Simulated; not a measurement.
# TaAl3: a trial structure relaxed, part 4 of 4

The task: take a trial cell of TaAl3 to zero force and stress, then test the end with a random kick.

DFT PBE, scalar-relativistic, plane waves, PAW. Earlier steps stand in the parts before.

## 9. Final relaxation (after the kick)

input.yaml

```yaml
crystal:
  lattice:
    - [0.0, 4.2653373623, 5.6538589338]
    - [2.7093846953, 0.0, 5.6538589338]
    - [2.7093846953, 4.2653373623, 0.0]
  atoms:
    - { symbol: Ta, position: [0.3724128973, 0.3724128973, 0.6275871027] }
    - { symbol: Ta, position: [0.6275871027, 0.6275871027, 0.3724128973] }
    - { symbol: Al, position: [0.0, 0.0, 0.5] }
    - { symbol: Al, position: [0.8723324082, 0.8723324082, 0.1276675918] }
    - { symbol: Al, position: [0.25, 0.25, 0.25] }
    - { symbol: Al, position: [0.5, 0.5, 0.0] }
    - { symbol: Al, position: [0.75, 0.75, 0.75] }
    - { symbol: Al, position: [0.1276675918, 0.1276675918, 0.8723324082] }
basis:
  ecutwfc: 420
kpoints:
  mp_grid: { grid: [10, 10, 10] }
hamiltonian:
  xc: pbe
scf:
  occupations: { method: gaussian, width: 0.1 }
output:
  forces: true
  stress: true
  eigenvalues: true
relax:
  adjacent_minimum: "off"
  f_tol: 0.01
  max_steps: 80
  cell: { stress_tol: 0.05 }
```

Run with:

```
$ dft run input.yaml --threads 1 --pin off --max-ram 2560MiB --backend cpu --events-out ev --progress --plain --runs-dir out
```

The program printed:

```text
Warning: RAYON_NUM_THREADS=1 ignored (pool sized by the plan → 1); use --threads N
Engine: dft, x86_64-unknown-linux-gnu
Pseudopotentials: kind: paw
Pseudopotential: Ta, paw, valence charge 13, recommended cutoff 420 eV (normal), Ta.paw
Pseudopotential: Al, paw, valence charge 3, recommended cutoff 420 eV (normal), Al.paw
Functional definition: PBE
  parameter kappa = 0.804
  parameter beta = 0.06672455060314922
  exchange = pbe_x(kappa = kappa, mu = beta*pi^2/3)
  correlation = pbe_c(beta = beta)
Crystal: 8 atoms, lattice volume = 130.677 Å³
Basis set: ecut = 420 eV, 2565 PW (Γ), exchange–correlation on 96×90×72 points (8 copies of the dense FFT grid, shifted against one another)
Bands: 30, of which v1, the nominal top of the filled ones, is band 22 counted from 1 (21 counted from 0)
Symmetry: 8 space group operations
Space group: Fmmm (ITA 69), of the structure as read, at distance tolerance 5.1e-5 Å
k-points: 171 of 1000
Non-local potential: Ta, projectors of the file, l = 0: 3, l = 1: 2, l = 2: 2, l = 3: 1
Non-local potential: Al, projectors of the file, l = 0: 2, l = 1: 2, l = 2: 1
PAW form: soft (Blöchl's): semilocal exchange-correlation on the pseudo side does not see the compensation charge
PAW one-centre angular grid: Ta, 590 points (default); XC on 64 Gauss nodes
PAW one-centre angular grid: Al, 110 points (default); XC on 64 Gauss nodes
Initial density: superposition of atomic densities (neutral atoms: chi_scale 0, normalization atom), corrected by the library's trained network
Initial wavefunctions: pseudopotential atomic-orbital guess
Functional: x = pbe(κ = 0.804, μ = 0.2195149727645171), c = pbe(β = 0.06672455060314922)
SCF iter   1: F=—  HF=-23091.196457 eV  |F-HF|=—  |Δ(HF+E_count)|=         —  Δρ=3.32e-3  dr2=2.69e-2  ethr=1.77e-3  ⟨swp⟩=6.5  Hψ=25363  notcnv=0
preconditioner: auto → Kerker (q_TF=auto, 2.276 Å⁻¹)  [metal: Δε(μ)=0.006 eV  Ē_g=5.829 eV  σ=0.100 eV  W_gap=0.03  n_scr=26 (ndim 8)  ℏωp=17.2 eV  f_vac=0.000  D(μ)=2.40/eV (n_scr^D=12)]
SCF iter   2: F=—  HF=-23091.193112 eV  |F-HF|=—  |Δ(HF+E_count)|=   3.34e-3  Δρ=2.00e-3  dr2=1.10e-2  ethr=6.11e-5  ⟨swp⟩=1.1  Hψ=6510  notcnv=0
SCF iter   3: F=—  HF=-23091.190886 eV  |F-HF|=—  |Δ(HF+E_count)|=   2.23e-3  Δρ=3.04e-4  dr2=1.98e-4  ethr=2.50e-5  ⟨swp⟩=2.0  Hψ=6639  notcnv=0
SCF iter   4: F=—  HF=-23091.190859 eV  |F-HF|=—  |Δ(HF+E_count)|=   2.70e-5  Δρ=8.45e-5  dr2=1.38e-5  ethr=4.49e-7  ⟨swp⟩=2.0  Hψ=7029  notcnv=0
SCF iter   5: F=—  HF=-23091.190819 eV  |F-HF|=—  |Δ(HF+E_count)|=   3.96e-5  Δρ=1.29e-5  dr2=1.96e-7  ethr=3.13e-8  ⟨swp⟩=2.0  Hψ=6584  notcnv=0
SCF iter   6: F=-23091.190819 eV  HF=-23091.190819 eV  |F-HF|=5.30e-9  |Δ(HF+E_count)|=   2.93e-9  Δρ=2.38e-6  dr2=1.02e-8  ethr=2.27e-10  ⟨swp⟩=9.0  Hψ=22596  notcnv=0
SCF 1 converged in 6 iterations: F = -23091.190819 eV  dr2 = 1.02e-8
relax step   1: F+E_penalty+E_count = -23091.19081919 eV  Δ(F+E_penalty+E_count) = +0.000e0 eV  max|allowed force component| = 1.160e-1 eV/Å  Δτ_max = 0.0000 Å  P = -0.007 GPa  Ω = 130.677 Å³  (6 SCF iters, dr2 threshold 1.00e-7 eV, accepted)
Crystal: 8 atoms, lattice volume = 130.372 Å³
Basis set: ecut = 420 eV, 2557 PW (Γ), exchange–correlation on 96×90×72 points (8 copies of the dense FFT grid, shifted against one another)
Initial density: handed on by an earlier stage of this run
Initial wavefunctions: those handed on with the density
iter 1 solved again at ethr=2.52e-5 eV; its pass at ethr=3.10e-3 eV (dr2=1.11e-2 eV) is discarded
SCF iter   1: F=—  HF=-23091.193448 eV  |F-HF|=—  |Δ(HF+E_count)|=         —  Δρ=1.97e-3  dr2=1.16e-2  ethr=2.52e-5  ⟨swp⟩=1.6  Hψ=26801  notcnv=0
preconditioner: auto → Kerker (q_TF=auto, 2.277 Å⁻¹)  [metal: Δε(μ)=0.005 eV  Ē_g=5.828 eV  σ=0.100 eV  W_gap=0.03  n_scr=26 (ndim 8)  ℏωp=17.2 eV  f_vac=0.000  D(μ)=2.35/eV (n_scr^D=12)]
SCF iter   2: F=—  HF=-23091.191825 eV  |F-HF|=—  |Δ(HF+E_count)|=   1.62e-3  Δρ=1.12e-3  dr2=4.12e-3  ethr=2.52e-5  ⟨swp⟩=1.0  Hψ=5132  notcnv=0
SCF iter   3: F=—  HF=-23091.190905 eV  |F-HF|=—  |Δ(HF+E_count)|=   9.20e-4  Δρ=1.14e-4  dr2=3.18e-5  ethr=9.36e-6  ⟨swp⟩=2.0  Hψ=6760  notcnv=0
SCF iter   4: F=—  HF=-23091.190867 eV  |F-HF|=—  |Δ(HF+E_count)|=   3.80e-5  Δρ=2.15e-5  dr2=6.56e-7  ethr=7.22e-8  ⟨swp⟩=2.1  Hψ=7514  notcnv=0
iter 5 did not close the SCF: its close was put off for the readings that it lacked (scf_convergence_deferred on its scf_iter line)
SCF iter   5: F=-23091.190867 eV  HF=-23091.190867 eV  |F-HF|=5.43e-9  |Δ(HF+E_count)|=   1.63e-7  Δρ=3.30e-6  dr2=1.37e-8  ethr=1.49e-9  ⟨swp⟩=2.1  Hψ=7127  notcnv=0
SCF iter   6: F=-23091.190867 eV  HF=-23091.190867 eV  |F-HF|=1.89e-10  |Δ(HF+E_count)|=   3.48e-9  Δρ=5.75e-7  dr2=3.93e-10  ethr=3.11e-11  ⟨swp⟩=2.9  Hψ=17987  notcnv=0
SCF 2 converged in 6 iterations: F = -23091.190867 eV  dr2 = 3.93e-10
relax step   2: F+E_penalty+E_count = -23091.19086688 eV  Δ(F+E_penalty+E_count) = -4.769e-5 eV  max|allowed force component| = 1.718e-1 eV/Å  Δτ_max = 0.0215 Å  P = +0.419 GPa  Ω = 130.372 Å³  energy of the carried Pulay correction = +1.269e-4 eV  (6 SCF iters, dr2 threshold 8.00e-7 eV, rejected (line search))
Crystal: 8 atoms, lattice volume = 130.746 Å³
iter 1 solved again at ethr=9.63e-6 eV; its pass at ethr=3.10e-3 eV (dr2=4.24e-3 eV) is discarded
SCF iter   1: F=—  HF=-23091.195453 eV  |F-HF|=—  |Δ(HF+E_count)|=         —  Δρ=1.17e-3  dr2=4.45e-3  ethr=9.63e-6  ⟨swp⟩=2.0  Hψ=26955  notcnv=0
preconditioner: auto → Kerker (q_TF=auto, 2.275 Å⁻¹)  [metal: Δε(μ)=0.005 eV  Ē_g=5.822 eV  σ=0.100 eV  W_gap=0.03  n_scr=26 (ndim 8)  ℏωp=17.2 eV  f_vac=0.000  D(μ)=2.37/eV (n_scr^D=12)]
SCF iter   2: F=—  HF=-23091.194834 eV  |F-HF|=—  |Δ(HF+E_count)|=   6.19e-4  Δρ=6.43e-4  dr2=1.42e-3  ethr=9.63e-6  ⟨swp⟩=1.1  Hψ=5139  notcnv=0
SCF iter   3: F=—  HF=-23091.194479 eV  |F-HF|=—  |Δ(HF+E_count)|=   3.55e-4  Δρ=8.37e-5  dr2=4.13e-5  ethr=3.22e-6  ⟨swp⟩=2.0  Hψ=6488  notcnv=0
SCF iter   4: F=—  HF=-23091.194480 eV  |F-HF|=—  |Δ(HF+E_count)|=   1.21e-6  Δρ=2.71e-5  dr2=9.81e-7  ethr=9.38e-8  ⟨swp⟩=2.0  Hψ=7012  notcnv=0
SCF iter   5: F=—  HF=-23091.194435 eV  |F-HF|=—  |Δ(HF+E_count)|=   4.54e-5  Δρ=4.28e-6  dr2=3.99e-8  ethr=2.23e-9  ⟨swp⟩=2.2  Hψ=7277  notcnv=0
SCF iter   6: F=—  HF=-23091.194435 eV  |F-HF|=—  |Δ(HF+E_count)|=   1.09e-8  Δρ=6.07e-7  dr2=5.90e-10  ethr=9.06e-11  ⟨swp⟩=2.0  Hψ=7063  notcnv=0
SCF iter   7: F=-23091.194435 eV  HF=-23091.194435 eV  |F-HF|=3.64e-12  |Δ(HF+E_count)|=  1.67e-10  Δρ=9.48e-8  dr2=1.30e-11  ethr=1.00e-12  ⟨swp⟩=5.5  Hψ=19606  notcnv=0
SCF 3 converged in 7 iterations: F = -23091.194435 eV  dr2 = 1.30e-11
relax step   3: F+E_penalty+E_count = -23091.19443499 eV  Δ(F+E_penalty+E_count) = -3.616e-3 eV  max|allowed force component| = 1.389e-2 eV/Å  Δτ_max = 0.0089 Å  P = -0.015 GPa  Ω = 130.746 Å³  energy of the carried Pulay correction = -2.883e-5 eV  (7 SCF iters, accepted)
Crystal: 8 atoms, lattice volume = 130.732 Å³
iter 1 solved again at ethr=1.34e-7 eV; its pass at ethr=3.10e-3 eV (dr2=5.91e-5 eV) is discarded
SCF iter   1: F=—  HF=-23091.194523 eV  |F-HF|=—  |Δ(HF+E_count)|=         —  Δρ=1.50e-4  dr2=6.27e-5  ethr=1.34e-7  ⟨swp⟩=2.9  Hψ=26051  notcnv=0
preconditioner: auto → Kerker (q_TF=auto, 2.275 Å⁻¹)  [metal: Δε(μ)=0.003 eV  Ē_g=5.820 eV  σ=0.100 eV  W_gap=0.02  n_scr=26 (ndim 8)  ℏωp=17.2 eV  f_vac=0.000  D(μ)=2.38/eV (n_scr^D=12)]
SCF iter   2: F=—  HF=-23091.194539 eV  |F-HF|=—  |Δ(HF+E_count)|=   1.57e-5  Δρ=8.22e-5  dr2=1.89e-5  ethr=1.34e-7  ⟨swp⟩=1.1  Hψ=5146  notcnv=0
SCF iter   3: F=—  HF=-23091.194530 eV  |F-HF|=—  |Δ(HF+E_count)|=   8.79e-6  Δρ=1.04e-5  dr2=4.81e-7  ethr=4.29e-8  ⟨swp⟩=2.1  Hψ=6366  notcnv=0
SCF iter   4: F=—  HF=-23091.194478 eV  |F-HF|=—  |Δ(HF+E_count)|=   5.16e-5  Δρ=2.90e-6  dr2=1.22e-8  ethr=1.09e-9  ⟨swp⟩=2.0  Hψ=6904  notcnv=0
iter 5 did not close the SCF: its close was put off for the readings that it lacked (scf_convergence_deferred on its scf_iter line)
SCF iter   5: F=-23091.194478 eV  HF=-23091.194478 eV  |F-HF|=4.47e-10  |Δ(HF+E_count)|=   2.34e-9  Δρ=5.16e-7  dr2=6.47e-10  ethr=2.77e-11  ⟨swp⟩=2.0  Hψ=7214  notcnv=0
SCF iter   6: F=-23091.194478 eV  HF=-23091.194478 eV  |F-HF|=1.46e-11  |Δ(HF+E_count)|=  1.60e-10  Δρ=8.13e-8  dr2=1.05e-11  ethr=1.47e-12  ⟨swp⟩=2.0  Hψ=14691  notcnv=0
SCF 4 converged in 6 iterations: F = -23091.194478 eV  dr2 = 1.05e-11
relax step   4: F+E_penalty+E_count = -23091.19447814 eV  Δ(F+E_penalty+E_count) = -4.315e-5 eV  max|allowed force component| = 7.101e-3 eV/Å  Δτ_max = 0.0017 Å  P = +0.012 GPa  Ω = 130.732 Å³  energy of the carried Pulay correction = -2.297e-5 eV  (6 SCF iters, dr2 threshold 1.21e-8 eV, accepted)
Initial wavefunctions: pseudopotential atomic-orbital guess (no wavefunctions were taken with the density)
iter 1 solved again at ethr=1.94e-7 eV; its pass at ethr=3.10e-3 eV (dr2=8.52e-5 eV) is discarded
SCF iter   1: F=—  HF=-23091.194551 eV  |F-HF|=—  |Δ(HF+E_count)|=         —  Δρ=4.28e-5  dr2=5.45e-8  ethr=1.94e-7  ⟨swp⟩=3.0  Hψ=37312  notcnv=0
eigensolver tolerance schedule: the retry pair's looser diagonalisation over-reported the residual by 1563.55 of it (diagonalisation noise at 0.11 of the residual, at the tolerance the schedule requests for it); recorded, not acted on — ethr = c·dr2/N_el stays at c = 1.0e-1
preconditioner: auto → Kerker (q_TF=auto, 2.275 Å⁻¹)  [metal: Δε(μ)=0.003 eV  Ē_g=5.820 eV  σ=0.100 eV  W_gap=0.01  n_scr=26 (ndim 8)  ℏωp=17.2 eV  f_vac=0.000  D(μ)=2.38/eV (n_scr^D=12)]
SCF iter   2: F=—  HF=-23091.194521 eV  |F-HF|=—  |Δ(HF+E_count)|=   2.99e-5  Δρ=2.17e-5  dr2=1.40e-8  ethr=1.24e-10  ⟨swp⟩=2.3  Hψ=8879  notcnv=0
SCF iter   3: F=—  HF=-23091.194522 eV  |F-HF|=—  |Δ(HF+E_count)|=   1.17e-6  Δρ=4.42e-7  dr2=1.27e-10  ethr=3.19e-11  ⟨swp⟩=1.0  Hψ=5130  notcnv=0
iter 4 did not close the SCF: its close was put off for the readings that it lacked (scf_convergence_deferred on its scf_iter line)
SCF iter   4: F=-23091.194522 eV  HF=-23091.194522 eV  |F-HF|=1.82e-11  |Δ(HF+E_count)|=  3.27e-10  Δρ=1.14e-7  dr2=1.83e-11  ethr=1.00e-12  ⟨swp⟩=1.0  Hψ=5145  notcnv=0
iter 5 did not close the SCF: its close was put off for the readings that it lacked (scf_convergence_deferred on its scf_iter line)
SCF iter   5: F=-23091.194522 eV  HF=-23091.194522 eV  |F-HF|=7.28e-12  |Δ(HF+E_count)|=    0.00e0  Δρ=2.29e-8  dr2=1.02e-12  ethr=1.00e-12  ⟨swp⟩=1.0  Hψ=5130  notcnv=0
iter 6 did not close the SCF: its close was put off for the readings that it lacked (scf_convergence_deferred on its scf_iter line)
SCF iter   6: F=-23091.194522 eV  HF=-23091.194522 eV  |F-HF|=1.09e-11  |Δ(HF+E_count)|=  7.28e-12  Δρ=3.42e-9  dr2=2.40e-14  ethr=1.00e-12  ⟨swp⟩=1.0  Hψ=5130  notcnv=0
iter 7 did not close the SCF: its close was put off for the readings that it lacked (scf_convergence_deferred on its scf_iter line)
SCF iter   7: F=-23091.194522 eV  HF=-23091.194522 eV  |F-HF|=3.64e-12  |Δ(HF+E_count)|=    0.00e0  Δρ=9.37e-10  dr2=1.01e-15  ethr=1.00e-12  ⟨swp⟩=1.0  Hψ=5130  notcnv=0
SCF iter   8: F=-23091.194522 eV  HF=-23091.194522 eV  |F-HF|=0.00e0  |Δ(HF+E_count)|=  3.64e-12  Δρ=2.44e-10  dr2=1.15e-16  ethr=1.00e-12  ⟨swp⟩=1.1  Hψ=11046  notcnv=0
SCF 5 converged in 8 iterations: F = -23091.194522 eV  dr2 = 1.15e-16
relax step   5: F+E_penalty+E_count = -23091.19452223 eV  Δ(F+E_penalty+E_count) = -4.409e-5 eV  max|allowed force component| = 7.098e-3 eV/Å  Δτ_max = 0.0000 Å  P = +0.012 GPa  Ω = 130.732 Å³  stress off target by 2.69e-2 GPa  SCF on the basis re-selected at this cell (its energy is not comparable with the rows above)  (8 SCF iters)
basis re-selected at this cell: Δ(F+E_penalty+E_count) = -4.409e-5 eV, ΔP = +0.001 GPa vs the last step (what re-selecting the basis moved, of the pressure what is left beyond the Pulay correction that the steps carried, after the strain that the cell walked since its last selection, with what the two solves' SCF thresholds leave and, on support functions, any second-order correction that the steps lacked; it is no measure of the basis error at this ecutwfc). This SCF's stress stands 2.69e-2 GPa from its target on what of the cell is left free (relax.cell.stress_tol is 5.00e-2 GPa) and its largest allowed force component is 7.10e-3 eV/Å (relax.f_tol is 1.00e-2 eV/Å): within both
SCF converged after 8 iterations
Free energy (F): -23091.194522 eV
Harris-Foulkes:  -23091.194522 eV  (|F-HF|=0.00e0)
Internal energy: -23091.182646 eV  (E = F + TS)
E sigma→0 (E₀):  -23091.188584 eV
Entropy (-TS):   -0.011876 eV (-1.485 meV/atom)
Fermi energy:    11.158415 eV
--- Per-component energies (eV) ---
  E_band       = -293.755951
  E_kinetic    = 872.796911
  E_local      = -2041.592500  (includes V_loc(G=0)·N_el)
  E_nonlocal   = 92.029779
  E_hartree    = 808.244383
  E_xc         = -677.107085
  E_vxc        = -584.189538  (∫ρ·V_xc dr)
  E_paw        = -19598.500316  (= ΣΔE_a)
  E_vpaw       = -249.289661  (= ΣTr[D̂ρ^β])
  E_aug_tail   = 0.000291  (compensation charges beyond the density's cutoff)
  E_ewald      = -2547.054109
  E_smearing   = -0.011876  (= −TS)
  E_closure    = 0.000000  (closes the sum)
  Σ components = -23091.194522   (vs F -23091.194522, Δ=0.00e0)
--- Forces (eV/Å), atoms counted from 1 ---
  atom   1  Ta     0.00000000     0.00000000    -0.00709789
  atom   2  Ta     0.00000000     0.00000000     0.00709789
  atom   3  Al     0.00000000     0.00000000     0.00000000
  atom   4  Al     0.00000000     0.00000000    -0.00242415
  atom   5  Al    -0.00000000     0.00000000     0.00000000
  atom   6  Al     0.00000000     0.00000000     0.00000000
  atom   7  Al     0.00000000     0.00000000     0.00000000
  atom   8  Al     0.00000000     0.00000000     0.00242415
  max |Σ_I F_I| component: 1.30e-18 eV/Å
--- Stress (GPa, compression-positive) ---
        0.018405       0.000000       0.000000
        0.000000      -0.007935       0.000000
        0.000000       0.000000       0.026861
  P = ⅓ Tr σ = 0.0124 GPa (0.124 kbar)
--- Band table (eV; the first three rows and the last of 171) ---
  k-point 0: bands = ["-56.4400", "-56.4158", "-23.1652", "-23.0480", "-23.0214", "-22.9695", "-22.9220", "-22.7693", "0.5962", "4.8267", "5.4198", "7.2164", "7.2336", "7.4085", "7.4391", "7.9967", "8.4712", "8.4910", "8.8819", "8.9031", "9.3993", "9.8641", "12.2836", "12.4126", "12.9131", "13.0285", "13.3220", "14.1003", "14.1551", "15.0784"]
  k-point 1: bands = ["-56.4400", "-56.4159", "-23.1644", "-23.0492", "-23.0206", "-22.9696", "-22.9222", "-22.7701", "0.6889", "4.6949", "5.6529", "6.4652", "6.8321", "7.3482", "8.0376", "8.1225", "8.3518", "8.4369", "9.0039", "9.2206", "9.4979", "10.0332", "12.1074", "12.2926", "12.9752", "13.0276", "13.2712", "13.8121", "14.4285", "15.1485"]
  k-point 2: bands = ["-56.4399", "-56.4159", "-23.1623", "-23.0520", "-23.0186", "-22.9696", "-22.9228", "-22.7723", "0.9640", "4.5283", "5.5568", "5.9818", "6.4081", "7.2885", "7.5209", "7.9930", "8.7165", "8.8553", "9.3679", "9.7255", "9.8559", "10.2609", "11.6559", "12.3632", "12.6580", "12.8727", "13.4600", "13.6760", "14.6060", "15.3057"]
  k-point 170: bands = ["-56.4394", "-56.4165", "-23.1473", "-23.0645", "-23.0047", "-22.9669", "-22.9246", "-22.7884", "1.8086", "1.8426", "6.2134", "6.9755", "7.1718", "8.3279", "8.3494", "8.5942", "8.6252", "8.7830", "8.8081", "9.0824", "9.8424", "10.2504", "11.4531", "12.5144", "12.5700", "12.6969", "13.0244", "13.8054", "14.3519", "14.4002"]
--- Relaxed structure (4 steps of the walk, 3 accepted, 1 SCFs on fresh bases) ---
  F+E_penalty+E_count = -23091.19452223 eV   max|allowed force component| = 7.098e-3 eV/Å   (the final SCF, on the basis selected at the relaxed cell)
  cell:  # Å, volume = 130.7323 Å³
    - [0.0, 4.244946536454981, 5.671959433077042]
    - [2.7148597977072932, 0.0, 5.671959433077042]
    - [2.7148597977072932, 4.244946536454981, 0.0]
  atoms:
    - { symbol: Ta, position: [0.37335086176223264, 0.37335086176223264, 0.6266491382377674] }
    - { symbol: Ta, position: [0.6266491382377672, 0.6266491382377672, 0.37335086176223276] }
    - { symbol: Al, position: [9.588160804684289e-21, 9.588160804684289e-21, 0.5] }
    - { symbol: Al, position: [0.8716840065951268, 0.8716840065951268, 0.1283159934048732] }
    - { symbol: Al, position: [0.24999999999999997, 0.24999999999999997, 0.25] }
    - { symbol: Al, position: [0.49999999999999994, 0.49999999999999994, 5.551115123125783e-17] }
    - { symbol: Al, position: [0.7499999999999997, 0.7500000000000003, 0.75] }
    - { symbol: Al, position: [0.12831599340487315, 0.12831599340487315, 0.8716840065951268] }
```

Run time: 85 s. Hardware: 1 thread of Intel Xeon 6975P-C (Granite Rapids), shared host; peak memory 0.92 GiB.

The steps of the relaxation:

```csv
step,energy from step 1 (eV/cell),largest force component (eV/Å),pressure (GPa),volume (Å³)
1,0.0000,0.1160,-0.01,130.68
2,0.0000,0.1718,0.42,130.37
3,-0.0036,0.0139,-0.01,130.75
4,-0.0037,0.0071,0.01,130.73
5,-0.0037,0.0071,0.01,130.73
```

Step 1 is the start. Step 5 repeats the geometry before it on a plane-wave basis chosen anew for that cell, so its energy need not be comparable with the rows above. Step 2 was tried and not accepted.

Lengths and angles in the start's conventional setting:

|  | before | after | change |
| --- | --- | --- | --- |
| a (Å) | 5.419 | 5.430 | +0.2 % |
| b (Å) | 8.531 | 8.490 | -0.5 % |
| c (Å) | 11.308 | 11.344 | +0.3 % |
| volume (Å³/atom) | 16.33 | 16.34 | 0.0 % |
| shortest distance (Å) | 2.709 | 2.715 | +0.2 % |
| space group (0.01 Å) | Fmmm | Fmmm | same |

The run keeps the 8 symmetry operations of the start, so it could not have lowered the symmetry.

## 10. Summary of results

This closing draws on all 4 parts. Changes of volume or cell count from the first structure of part 1.

| quantity | value |
| --- | --- |
| symmetry at the first end (tolerance 0.05 Å) | space group Fd-3m (No. 227) |
| conventional cell | a = 10.719 Å, b = 10.719 Å, c = 10.719 Å, α = 90.00°, β = 90.00°, γ = 90.00° |
| volume | 38.49 Å³/atom |
| energy over the elements | +2.83 eV/atom |
| gap on the mesh | none (metal) |
| after the kick | space group Fmmm (No. 69), 16.34 Å³/atom, gap on the mesh none (metal) |
| energy gained by the kick | 3033 meV/atom |

The space group Fd-3m (No. 227) is kept, and the volume per atom grows by 147.9 % from the first guess. With a positive formation energy it can't be a ground state. The first end is not the local ground state: the kicked cell settles 3033 meV/atom lower. The runs treat Ta without spin-orbit coupling.
